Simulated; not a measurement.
Run this with the Python package of the program (0.2.0) and show what comes out.

Script `tae_f2hosn.py`:
```python
"""Energy to split F2HOSn into its atoms."""

from collections import Counter

import dft as az


def energy_of(molecule, charge=0, unpaired=0):
    calc = molecule.calculation().basis(gaussian="def2-SVPD").functional("cam_b3lyp")
    if charge:
        calc = calc.charge(charge)
    if unpaired:
        calc = calc.spin("collinear", total=unpaired)
    return calc.run(threads=1, backend="cpu").report["free_energy_ev"]


def main() -> None:
    molecule = (
        az.Crystal.molecule()
        .atom("O", (-0.3641, 1.2529, -0.436))
        .atom("Sn", (-0.1931, -0.4475, 0.4673))
        .atom("F", (1.631, -1.0113, 0.321))
        .atom("F", (-1.2611, -1.7586, -0.3762))
        .atom("H", (0.2372, 1.8908, -0.0175))
    )

    # Hund ground states
    unpaired = {"O": 2, "Sn": 2, "F": 1, "H": 1}
    counts = Counter(site.symbol for site in molecule.cartesian_sites)
    atom_energy = {s: energy_of(az.Crystal.molecule().atom(s, (0, 0, 0)), 0, unpaired[s]) for s in counts}
    whole = energy_of(molecule, 0, 1)
    for s, e in atom_energy.items():
        print(f"{s:2s} x{counts[s]}  {e:14.5f} eV")
    print(f"F2HOSn: {whole:.5f} eV")
    split = sum(counts[s] * e for s, e in atom_energy.items()) - whole
    print(f"atomisation energy (no zero-point term): {96.485332 * split:.1f} kJ/mol, {split / sum(counts.values()):.3f} eV an atom")


if __name__ == "__main__":
    main()
```

```console
$ python tae_f2hosn.py
O  x1     -2040.47849 eV
Sn x1     -5829.52038 eV
F  x2     -2711.06505 eV
H  x1       -13.54842 eV
F2HOSn: -13322.06314 eV
atomisation energy (no zero-point term): 1581.0 kJ/mol, 3.277 eV an atom
```

1581.0 kJ/mol from the electronic energies, without the zero-point term.

Reading the output:
- Total energies depend on the basis set; only differences at equal settings carry meaning.
- The geometry is a force-field or estimated start, not a minimum of this method, and the basis set is short of its limit. All parts are taken at fixed geometry, without zero-point energy.
- def2 sets replace the cores of elements past krypton by effective core potentials.
- The species is open-shell (spin multiplicity 2).
- The spin-orbit lowering of heavy atoms is left out.
- Hardware and time: 8.2 s on 1 thread of Arm Neoverse V2, on a shared host, peak memory 0.4 GiB.

(Lines on the test bed's own set-up are left out of the output.)
